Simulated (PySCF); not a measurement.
# C₃H₆B₂: NMR shifts at several levels of theory

Aim: compute the NMR shifts of C₃H₆B₂ (`BCBC#C`) at several levels, and see how far they spread and what each costs.

Programs: PySCF 2.14.0, with density-fitted response routines of our own. Each step states its level of theory. These are calculated values for one molecule in the gas phase, unless marked as measured. Atoms count from 0, in the outputs and in this text.

### 1 The starting structure

11 atoms, charge 0, multiplicity 1; geometry from: GFN2-xTB. The atoms were then displaced at random by about 0.01 Å, so the start is not that level's minimum.

Bonds of the start (Å): B0–C1 1.57, C1–B2 1.57, B2–C3 1.56, C3–C4 1.17, B0–H5 1.17, B0–H6 1.16, C1–H7 1.08, C1–H8 1.10, B2–H9 1.16, C4–H10 1.05.

### 2 Optimising the geometry at PBE0-D3(BJ)/def2-SVP

What the job is given:

```
{"job": {"xc": "PBE0", "basis": "def2-SVP", "d3": "d3bj", "grid": 1, "shake": 0.01, "kind": "geom"}, "charge": 0, "multiplicity": 1}
B     -1.541610     0.050060     0.997990
C     -0.939550     0.480360    -0.382670
B      0.183490    -0.579420    -0.662660
C      1.647760    -0.274680    -0.236350
C      2.745000    -0.033490     0.085480
H     -1.147640     0.529360     1.988100
H     -2.424220    -0.706410     1.033990
H     -1.660690     0.434740    -1.180810
H     -0.512280     1.492760    -0.320790
H     -0.039970    -1.603660    -1.162150
H      3.727810     0.184540     0.394060
```

Command:

```
$ OMP_NUM_THREADS=1 python probes_run.py task.json out
```

This one command runs all jobs of the session in turn.

Log:

```text
step   0  E = -167.18595845  max force = 0.126185
step   1  E = -167.19428675  max force = 0.014774
step   2  E = -167.19546223  max force = 0.005672
step   3  E = -167.19594535  max force = 0.006363
step   4  E = -167.19640807  max force = 0.004583
step   5  E = -167.19652310  max force = 0.001584
step   6  E = -167.19654793  max force = 0.001371
step   7  E = -167.19656133  max force = 0.000591
step   8  E = -167.19656829  max force = 0.000264
optimisation converged
```

It took 23 s on 1 thread of Arm Neoverse V2, shared host; peak memory 0.41 GiB.

Relaxation path:

| step | energy from step 0 (eV) | largest force component (eV/Å) |
| --- | --- | --- |
| 0 | 0.0000 | 6.4887 |
| 1 | -0.2266 | 0.7597 |
| 2 | -0.2586 | 0.2917 |
| 3 | -0.2718 | 0.3272 |
| 4 | -0.2843 | 0.2357 |
| 5 | -0.2875 | 0.0815 |
| 6 | -0.2882 | 0.0705 |
| 7 | -0.2885 | 0.0304 |
| 8 | -0.2887 | 0.0136 |

Distances of close pairs at the start and the end, largest changes first:

| bond | before (Å) | after (Å) | change (Å) |
| --- | --- | --- | --- |
| C3–C4 | 1.169 | 1.220 | +0.051 |
| B2–H9 | 1.161 | 1.210 | +0.049 |
| B0–H6 | 1.163 | 1.210 | +0.047 |
| B0–H5 | 1.168 | 1.209 | +0.041 |
| B2–C3 | 1.555 | 1.519 | -0.037 |
| C1–H7 | 1.077 | 1.101 | +0.024 |
| C4–H10 | 1.053 | 1.076 | +0.023 |
| B0–C1 | 1.566 | 1.559 | -0.007 |

The next job starts from the end point, and lists it.

| at the end point | value |
| --- | --- |
| point group (found at 0.08 Å tolerance) | C1 |
| rotational constants (GHz, main isotopes) | 13.271, 2.703, 2.482 |
| dipole moment (D) | 0.99 |

### 3 Nuclear shieldings: HF/pcSseg-2

What the job is given:

```
{"job": {"kind": "nmr", "xc": "HF", "basis": "pcSseg-2", "pop": false}, "charge": 0, "multiplicity": 1}
B     -1.841667     0.578516     0.328708
C     -1.012259     0.634010    -0.990386
B      0.028147    -0.529384    -0.845138
C      1.363246    -0.327093    -0.150204
C      2.435172    -0.169893     0.410998
H     -1.505914     1.225001     1.293906
H     -2.808226    -0.143610     0.420826
H     -1.656090     0.423452    -1.858128
H     -0.479197     1.594410    -1.066387
H     -0.232897    -1.637221    -1.255267
H      3.380316    -0.032623     0.905957
```

With the program's defaults for keys left out, this is: GIAO HF/pcSseg-2 NMR shielding, non-relativistic, gas phase.

Log:

```text
final grid: 88272 points
cycle   1  E = -166.3737662461  dE =  6.460e-01  |g| = 3.908e-01  |ddm| = 2.564e+00
cycle   2  E = -166.4342798128  dE = -6.051e-02  |g| = 1.186e-01  |ddm| = 5.519e-01
cycle   3  E = -166.4392369088  dE = -4.957e-03  |g| = 6.507e-02  |ddm| = 2.553e-01
cycle   4  E = -166.4404430604  dE = -1.206e-03  |g| = 1.635e-02  |ddm| = 7.757e-02
cycle   5  E = -166.4405499125  dE = -1.069e-04  |g| = 4.283e-03  |ddm| = 2.129e-02
cycle   6  E = -166.4405675556  dE = -1.764e-05  |g| = 2.049e-03  |ddm| = 9.524e-03
cycle   7  E = -166.4405739238  dE = -6.368e-06  |g| = 9.539e-04  |ddm| = 4.143e-03
cycle   8  E = -166.4405756607  dE = -1.737e-06  |g| = 4.511e-04  |ddm| = 2.125e-03
cycle   9  E = -166.4405760623  dE = -4.016e-07  |g| = 1.629e-04  |ddm| = 1.224e-03
cycle  10  E = -166.4405761076  dE = -4.534e-08  |g| = 3.505e-05  |ddm| = 4.638e-04
cycle  11  E = -166.4405761087  dE = -1.044e-09  |g| = 1.039e-05  |ddm| = 1.206e-04
cycle  12  E = -166.4405761088  dE = -7.418e-11  |g| = 3.798e-06  |ddm| = 1.967e-05
converged SCF energy = -166.4405761088

GIAO shielding tensors (ppm)
atom      isotropic    diamagn.    paramagn.     s11        s22        s33       span
  0 B       32.072     190.239    -158.167    -37.898     -0.152    134.266    172.164
  1 C      144.607     243.281     -98.674     61.440    163.521    208.859    147.419
  2 B       47.088     196.843    -149.755    -25.182     32.910    133.537    158.719
  3 C      109.256     262.147    -152.891    -18.204      0.894    345.078    363.282
  4 C       48.422     263.574    -215.152      5.165     30.456    109.646    104.481
  5 H       24.595      30.634      -6.038     18.407     26.836     28.542     10.135
  6 H       24.604      29.117      -4.512     18.986     27.130     27.697      8.711
  7 H       28.408      27.550       0.857     25.903     28.320     31.000      5.097
  8 H       28.643      30.606      -1.963     26.052     28.687     31.191      5.139
  9 H       25.517      28.862      -3.345     23.165     25.454     27.932      4.767
 10 H       26.097      33.885      -7.788     24.205     24.769     29.317      5.111
```

It took 12 s on 1 thread of Arm Neoverse V2, shared host; peak memory 0.94 GiB.

The references, computed at this level on geometries of the same kind, shield at (ppm): ¹H TMS 31.68, ¹³C TMS 191.5, ¹¹B BF3·OEt2 114.5. Their shielding less the atom's gives the shift. The references are single molecules in the gas phase. Atoms listed in one row are averaged.

| atoms | environment | σ (ppm) | δ (ppm) |
| --- | --- | --- | --- |
| C4 | terminal alkyne carbon | 48.4 | 143.1 |
| C3 | alkyne carbon | 109.3 | 82.2 |
| C1 | sp3 CH2 bonded to 2 B | 144.6 | 46.9 |
| H5, H6 | hydrogen on a boron bonded to C | 24.60 | 7.08 |
| H9 | hydrogen on a boron bonded to 2 C | 25.52 | 6.16 |
| H10 | hydrogen on a terminal alkyne carbon | 26.10 | 5.59 |
| H7, H8 | hydrogen on an sp3 CH2 bonded to 2 B | 28.53 | 3.16 |
| B0 | boron bonded to C, 2 H | 32.1 | 82.4 |
| B2 | boron bonded to 2 C, H | 47.1 | 67.4 |

### 4 Nuclear shieldings: LDA/pcSseg-2

Same as in step 3 but for these lines:

```diff
@@ -1,2 +1,2 @@
-{"job": {"kind": "nmr", "xc": "HF", "basis": "pcSseg-2", "pop": false}, "charge": 0, "multiplicity": 1}
+{"job": {"kind": "nmr", "xc": "LDA", "basis": "pcSseg-2", "pop": false}, "charge": 0, "multiplicity": 1}
 B     -1.841667     0.578516     0.328708
```

Level: GIAO LDA/pcSseg-2 NMR shielding, non-relativistic, gas phase.

Log:

```text
coarse grid: 9152 points
cycle   1  E = -165.8016088688  dE =  1.709e-01  |g| = 6.064e-01  |ddm| = 2.930e+00
cycle   2  E = -165.6139138694  dE =  1.877e-01  |g| = 9.956e-01  |ddm| = 1.295e+00
cycle   3  E = -165.8529207070  dE = -2.390e-01  |g| = 4.119e-01  |ddm| = 8.839e-01
cycle   4  E = -165.8994983975  dE = -4.658e-02  |g| = 7.903e-02  |ddm| = 3.398e-01
cycle   5  E = -165.9010832242  dE = -1.585e-03  |g| = 2.344e-02  |ddm| = 7.063e-02
cycle   6  E = -165.9012252912  dE = -1.421e-04  |g| = 7.939e-03  |ddm| = 2.892e-02
cycle   7  E = -165.9012427531  dE = -1.746e-05  |g| = 2.162e-03  |ddm| = 7.888e-03
cycle   8  E = -165.9012442401  dE = -1.487e-06  |g| = 4.010e-04  |ddm| = 2.256e-03
final grid: 88272 points
cycle   9  E = -165.9055420674  dE = -6.767e-05  |g| = 4.747e-03  |ddm| = 4.920e-02
cycle  10  E = -165.9055329168  dE =  9.151e-06  |g| = 7.603e-03  |ddm| = 9.600e-03
cycle  11  E = -165.9055475107  dE = -1.459e-05  |g| = 7.394e-04  |ddm| = 5.432e-03
cycle  12  E = -165.9055475251  dE = -1.438e-08  |g| = 7.065e-04  |ddm| = 9.047e-04
cycle  13  E = -165.9055476431  dE = -1.180e-07  |g| = 2.072e-04  |ddm| = 4.933e-04
cycle  14  E = -165.9055476559  dE = -1.285e-08  |g| = 2.238e-05  |ddm| = 2.061e-04
cycle  15  E = -165.9055476561  dE = -1.173e-10  |g| = 8.430e-06  |ddm| = 2.300e-05
converged SCF energy = -165.9055476561

GIAO shielding tensors (ppm)
atom      isotropic    diamagn.    paramagn.     s11        s22        s33       span
  0 B       -8.479     192.276    -200.755    -82.593    -65.765    122.922    205.514
  1 C       97.998     245.980    -147.982    -20.724    122.109    192.609    213.333
  2 B       17.193     194.822    -177.629    -64.820     -5.131    121.530    186.350
  3 C       63.444     261.340    -197.896    -42.915    -38.759    272.006    314.922
  4 C       30.468     262.071    -231.602     -6.006     14.728     82.683     88.688
  5 H       22.625      29.355      -6.730     14.520     26.000     27.355     12.834
  6 H       22.545      28.658      -6.113     14.912     26.280     26.444     11.532
  7 H       25.562      27.717      -2.154     24.294     24.832     27.561      3.267
  8 H       25.959      29.710      -3.750     23.729     24.749     29.399      5.670
  9 H       23.788      28.457      -4.669     20.315     24.587     26.461      6.146
 10 H       25.271      32.942      -7.671     24.023     24.793     26.998      2.975
```

Wall time 25 s (1 thread of Arm Neoverse V2, shared host); peak memory 0.76 GiB.

In short: δ C4 149.8, C3 116.8, C1 82.3, B0 99.5, H5 8.19, H9 6.98 ppm (means over like atoms).

### 5 Nuclear shieldings: PBE/pcSseg-2

Same as in step 4 but for these lines:

```diff
@@ -1,2 +1,2 @@
-{"job": {"kind": "nmr", "xc": "LDA", "basis": "pcSseg-2", "pop": false}, "charge": 0, "multiplicity": 1}
+{"job": {"kind": "nmr", "xc": "PBE", "basis": "pcSseg-2", "pop": false}, "charge": 0, "multiplicity": 1}
 B     -1.841667     0.578516     0.328708
```

With the program's defaults for keys left out, this is: GIAO PBE/pcSseg-2 NMR shielding, non-relativistic, gas phase.

Log:

```text
coarse grid: 9152 points
cycle   1  E = -167.2424133516  dE =  1.803e-01  |g| = 5.809e-01  |ddm| = 2.274e+00
cycle   2  E = -167.0829731737  dE =  1.594e-01  |g| = 9.295e-01  |ddm| = 1.170e+00
cycle   3  E = -167.2906457027  dE = -2.077e-01  |g| = 3.945e-01  |ddm| = 8.292e-01
cycle   4  E = -167.3331267825  dE = -4.248e-02  |g| = 7.028e-02  |ddm| = 2.918e-01
cycle   5  E = -167.3344116528  dE = -1.285e-03  |g| = 1.894e-02  |ddm| = 6.432e-02
cycle   6  E = -167.3345048691  dE = -9.322e-05  |g| = 6.852e-03  |ddm| = 2.243e-02
cycle   7  E = -167.3345177887  dE = -1.292e-05  |g| = 1.905e-03  |ddm| = 6.542e-03
cycle   8  E = -167.3345189319  dE = -1.143e-06  |g| = 3.616e-04  |ddm| = 1.927e-03
final grid: 88272 points
cycle   9  E = -167.3461233457  dE = -1.003e-04  |g| = 1.024e-02  |ddm| = 5.016e-02
cycle  10  E = -167.3460893056  dE =  3.404e-05  |g| = 1.528e-02  |ddm| = 2.279e-02
cycle  11  E = -167.3461513800  dE = -6.207e-05  |g| = 1.266e-03  |ddm| = 1.195e-02
cycle  12  E = -167.3461517700  dE = -3.900e-07  |g| = 4.867e-04  |ddm| = 1.609e-03
cycle  13  E = -167.3461518096  dE = -3.956e-08  |g| = 3.202e-04  |ddm| = 4.488e-04
cycle  14  E = -167.3461518322  dE = -2.262e-08  |g| = 1.149e-04  |ddm| = 2.618e-04
cycle  15  E = -167.3461518359  dE = -3.726e-09  |g| = 2.602e-05  |ddm| = 8.950e-05
cycle  16  E = -167.3461518362  dE = -2.183e-10  |g| = 4.319e-06  |ddm| = 2.539e-05
converged SCF energy = -167.3461518362

GIAO shielding tensors (ppm)
atom      isotropic    diamagn.    paramagn.     s11        s22        s33       span
  0 B        2.232     192.250    -190.019    -70.127    -45.327    122.149    192.276
  1 C      106.972     244.930    -137.958     -0.284    129.377    191.823    192.107
  2 B       24.493     194.169    -169.675    -52.308      4.767    121.021    173.328
  3 C       70.324     264.600    -194.277    -32.970    -29.518    273.458    306.428
  4 C       39.869     265.059    -225.190      1.262     21.326     97.017     95.755
  5 H       23.415      30.217      -6.802     15.870     26.498     27.877     12.007
  6 H       23.351      29.145      -5.794     16.295     26.772     26.985     10.690
  7 H       26.407      27.766      -1.359     25.157     25.776     28.288      3.131
  8 H       26.768      30.152      -3.384     24.919     25.388     29.996      5.077
  9 H       24.409      28.813      -4.404     21.186     25.139     26.903      5.717
 10 H       25.855      32.425      -6.570     24.351     25.098     28.118      3.767
```

Wall time 31 s (1 thread of Arm Neoverse V2, shared host); peak memory 0.79 GiB.

Key values: δ C4 139.5, C3 109.1, C1 72.4, B0 90.5, H5 7.80, H9 6.77 ppm (means over like atoms).

### 6 Nuclear shieldings: BLYP/pcSseg-2

Same as in step 5 but for these lines:

```diff
@@ -1,2 +1,2 @@
-{"job": {"kind": "nmr", "xc": "PBE", "basis": "pcSseg-2", "pop": false}, "charge": 0, "multiplicity": 1}
+{"job": {"kind": "nmr", "xc": "BLYP", "basis": "pcSseg-2", "pop": false}, "charge": 0, "multiplicity": 1}
 B     -1.841667     0.578516     0.328708
```

Level: GIAO BLYP/pcSseg-2 NMR shielding, non-relativistic, gas phase.

Log:

```text
coarse grid: 9152 points
cycle   1  E = -167.4052356321  dE =  1.740e-01  |g| = 6.134e-01  |ddm| = 2.237e+00
cycle   2  E = -167.2276309846  dE =  1.776e-01  |g| = 9.769e-01  |ddm| = 1.279e+00
cycle   3  E = -167.4652371109  dE = -2.376e-01  |g| = 3.825e-01  |ddm| = 8.909e-01
cycle   4  E = -167.5046404983  dE = -3.940e-02  |g| = 8.239e-02  |ddm| = 2.922e-01
cycle   5  E = -167.5064225121  dE = -1.782e-03  |g| = 1.964e-02  |ddm| = 7.199e-02
cycle   6  E = -167.5065174300  dE = -9.492e-05  |g| = 8.112e-03  |ddm| = 2.439e-02
cycle   7  E = -167.5065354088  dE = -1.798e-05  |g| = 1.895e-03  |ddm| = 7.358e-03
cycle   8  E = -167.5065365670  dE = -1.158e-06  |g| = 3.392e-04  |ddm| = 2.072e-03
final grid: 88272 points
cycle   9  E = -167.5233807806  dE = -8.461e-05  |g| = 8.044e-03  |ddm| = 4.847e-02
cycle  10  E = -167.5233567505  dE =  2.403e-05  |g| = 1.249e-02  |ddm| = 1.690e-02
cycle  11  E = -167.5233968295  dE = -4.008e-05  |g| = 1.317e-03  |ddm| = 9.387e-03
cycle  12  E = -167.5233968298  dE = -3.666e-10  |g| = 1.316e-03  |ddm| = 1.540e-03
cycle  13  E = -167.5233972619  dE = -4.320e-07  |g| = 3.154e-04  |ddm| = 9.292e-04
cycle  14  E = -167.5233972909  dE = -2.899e-08  |g| = 6.071e-05  |ddm| = 3.192e-04
cycle  15  E = -167.5233972918  dE = -9.477e-10  |g| = 1.852e-05  |ddm| = 5.865e-05
converged SCF energy = -167.5233972918

GIAO shielding tensors (ppm)
atom      isotropic    diamagn.    paramagn.     s11        s22        s33       span
  0 B        1.435     190.339    -188.903    -72.194    -42.529    119.030    191.224
  1 C      105.290     242.088    -136.798      0.377    127.633    187.860    187.483
  2 B       23.004     191.626    -168.622    -53.492      4.441    118.065    171.558
  3 C       67.693     262.747    -195.054    -37.087    -33.517    273.683    310.770
  4 C       38.837     263.317    -224.481     -1.816     19.741     98.585    100.400
  5 H       23.810      30.128      -6.319     16.388     26.820     28.220     11.832
  6 H       23.751      29.258      -5.507     16.829     27.124     27.300     10.471
  7 H       26.883      28.168      -1.285     25.611     26.392     28.645      3.034
  8 H       27.233      30.175      -2.942     25.507     25.866     30.326      4.819
  9 H       24.758      28.953      -4.195     21.565     25.450     27.258      5.693
 10 H       26.134      32.940      -6.806     24.607     25.306     28.488      3.881
```

Run time: 30 s. Hardware: 1 thread of Arm Neoverse V2, shared host; peak memory 0.79 GiB.

This run: δ C4 136.2, C3 107.3, C1 69.7, B0 89.7, H5 7.60, H9 6.62 ppm (means over like atoms).

### 7 Shielding tensors: BP86/pcSseg-2

Same as in step 6 but for these lines:

```diff
@@ -1,2 +1,2 @@
-{"job": {"kind": "nmr", "xc": "BLYP", "basis": "pcSseg-2", "pop": false}, "charge": 0, "multiplicity": 1}
+{"job": {"kind": "nmr", "xc": "BP86", "basis": "pcSseg-2", "pop": false}, "charge": 0, "multiplicity": 1}
 B     -1.841667     0.578516     0.328708
```

With the program's defaults for keys left out, this is: GIAO BP86/pcSseg-2 NMR shielding, non-relativistic, gas phase.

Log:

```text
coarse grid: 9152 points
cycle   1  E = -167.4865223308  dE =  1.807e-01  |g| = 5.784e-01  |ddm| = 2.253e+00
cycle   2  E = -167.3371633579  dE =  1.494e-01  |g| = 9.129e-01  |ddm| = 1.178e+00
cycle   3  E = -167.5338708803  dE = -1.967e-01  |g| = 3.903e-01  |ddm| = 7.982e-01
cycle   4  E = -167.5757180777  dE = -4.185e-02  |g| = 6.970e-02  |ddm| = 3.074e-01
cycle   5  E = -167.5770008939  dE = -1.283e-03  |g| = 1.821e-02  |ddm| = 6.421e-02
cycle   6  E = -167.5770865968  dE = -8.570e-05  |g| = 6.639e-03  |ddm| = 2.315e-02
cycle   7  E = -167.5770987711  dE = -1.217e-05  |g| = 1.794e-03  |ddm| = 6.251e-03
cycle   8  E = -167.5770997917  dE = -1.021e-06  |g| = 3.403e-04  |ddm| = 1.898e-03
final grid: 88272 points
cycle   9  E = -167.5881860510  dE = -8.919e-05  |g| = 5.795e-03  |ddm| = 6.020e-02
cycle  10  E = -167.5881741395  dE =  1.191e-05  |g| = 8.722e-03  |ddm| = 1.178e-02
cycle  11  E = -167.5881941959  dE = -2.006e-05  |g| = 1.674e-03  |ddm| = 6.347e-03
cycle  12  E = -167.5881945822  dE = -3.863e-07  |g| = 1.207e-03  |ddm| = 2.009e-03
cycle  13  E = -167.5881949625  dE = -3.803e-07  |g| = 2.494e-04  |ddm| = 8.099e-04
cycle  14  E = -167.5881949797  dE = -1.720e-08  |g| = 4.965e-05  |ddm| = 2.370e-04
cycle  15  E = -167.5881949803  dE = -5.960e-10  |g| = 1.736e-05  |ddm| = 5.243e-05
converged SCF energy = -167.5881949803

GIAO shielding tensors (ppm)
atom      isotropic    diamagn.    paramagn.     s11        s22        s33       span
  0 B        4.463     192.045    -187.582    -67.419    -41.321    122.131    189.550
  1 C      107.945     244.755    -136.810      1.653    130.360    191.821    190.168
  2 B       26.066     194.158    -168.092    -49.814      6.990    121.023    170.837
  3 C       71.115     262.871    -191.755    -31.910    -28.524    273.780    305.689
  4 C       40.510     263.495    -222.985      1.234     21.416     98.878     97.644
  5 H       23.534      30.180      -6.646     16.086     26.562     27.954     11.868
  6 H       23.478      29.110      -5.632     16.522     26.843     27.070     10.548
  7 H       26.552      27.823      -1.271     25.292     25.942     28.421      3.129
  8 H       26.899      30.195      -3.296     25.107     25.496     30.095      4.989
  9 H       24.512      28.755      -4.243     21.343     25.214     26.979      5.636
 10 H       25.925      33.124      -7.199     24.401     25.121     28.253      3.851
```

Run time: 32 s. Hardware: 1 thread of Arm Neoverse V2, shared host; peak memory 0.79 GiB.

This run: δ C4 138.7, C3 108.1, C1 71.2, B0 88.9, H5 7.73, H9 6.72 ppm (means over like atoms).

### 8 Shielding tensors: OPBE/pcSseg-2

Same as in step 7 but for these lines:

```diff
@@ -1,2 +1,2 @@
-{"job": {"kind": "nmr", "xc": "BP86", "basis": "pcSseg-2", "pop": false}, "charge": 0, "multiplicity": 1}
+{"job": {"kind": "nmr", "xc": "OPBE", "basis": "pcSseg-2", "pop": false}, "charge": 0, "multiplicity": 1}
 B     -1.841667     0.578516     0.328708
```

With the program's defaults for keys left out, this is: GIAO OPBE/pcSseg-2 NMR shielding, non-relativistic, gas phase.

Log:

```text
coarse grid: 9152 points
cycle   1  E = -167.4257811160  dE =  1.768e-01  |g| = 5.334e-01  |ddm| = 2.316e+00
cycle   2  E = -167.3005648824  dE =  1.252e-01  |g| = 8.344e-01  |ddm| = 1.085e+00
cycle   3  E = -167.4616663234  dE = -1.611e-01  |g| = 3.896e-01  |ddm| = 7.899e-01
cycle   4  E = -167.5033531138  dE = -4.169e-02  |g| = 6.188e-02  |ddm| = 2.689e-01
cycle   5  E = -167.5043623861  dE = -1.009e-03  |g| = 1.598e-02  |ddm| = 5.983e-02
cycle   6  E = -167.5044324158  dE = -7.003e-05  |g| = 5.278e-03  |ddm| = 2.032e-02
cycle   7  E = -167.5044400356  dE = -7.620e-06  |g| = 1.763e-03  |ddm| = 5.510e-03
final grid: 88272 points
cycle   8  E = -167.5034317500  dE = -2.596e-04  |g| = 9.348e-03  |ddm| = 1.397e-01
cycle   9  E = -167.5034205749  dE =  1.118e-05  |g| = 1.135e-02  |ddm| = 2.122e-02
cycle  10  E = -167.5034574829  dE = -3.691e-05  |g| = 2.640e-03  |ddm| = 1.149e-02
cycle  11  E = -167.5034584128  dE = -9.299e-07  |g| = 1.879e-03  |ddm| = 2.492e-03
cycle  12  E = -167.5034593602  dE = -9.474e-07  |g| = 3.269e-04  |ddm| = 1.201e-03
cycle  13  E = -167.5034593866  dE = -2.637e-08  |g| = 8.974e-05  |ddm| = 2.935e-04
cycle  14  E = -167.5034593889  dE = -2.250e-09  |g| = 2.633e-05  |ddm| = 9.723e-05
cycle  15  E = -167.5034593891  dE = -2.279e-10  |g| = 6.543e-06  |ddm| = 2.642e-05
converged SCF energy = -167.5034593891

GIAO shielding tensors (ppm)
atom      isotropic    diamagn.    paramagn.     s11        s22        s33       span
  0 B       14.175     194.614    -180.439    -52.924    -29.954    125.402    178.327
  1 C      118.561     248.591    -130.030     20.652    138.550    196.481    175.828
  2 B       34.011     197.851    -163.839    -37.554     15.498    124.091    161.645
  3 C       80.341     270.501    -190.160    -18.887    -15.414    275.324    294.210
  4 C       51.256     269.592    -218.336     11.945     29.864    111.958    100.013
  5 H       23.606      31.144      -7.537     16.498     26.470     27.850     11.352
  6 H       23.549      29.464      -5.915     16.926     26.691     27.029     10.103
  7 H       26.533      27.179      -0.646     25.115     25.971     28.513      3.398
  8 H       26.861      30.443      -3.582     25.181     25.363     30.040      4.858
  9 H       24.488      29.096      -4.608     21.523     25.155     26.785      5.262
 10 H       26.034      31.490      -5.456     24.258     25.042     28.803      4.545
```

Wall time 32 s (1 thread of Arm Neoverse V2, shared host); peak memory 0.79 GiB.

This run: δ C4 133.2, C3 104.1, C1 65.9, B0 83.6, H5 7.62, H9 6.71 ppm (means over like atoms).

(Part 1 of 2 ends here.)
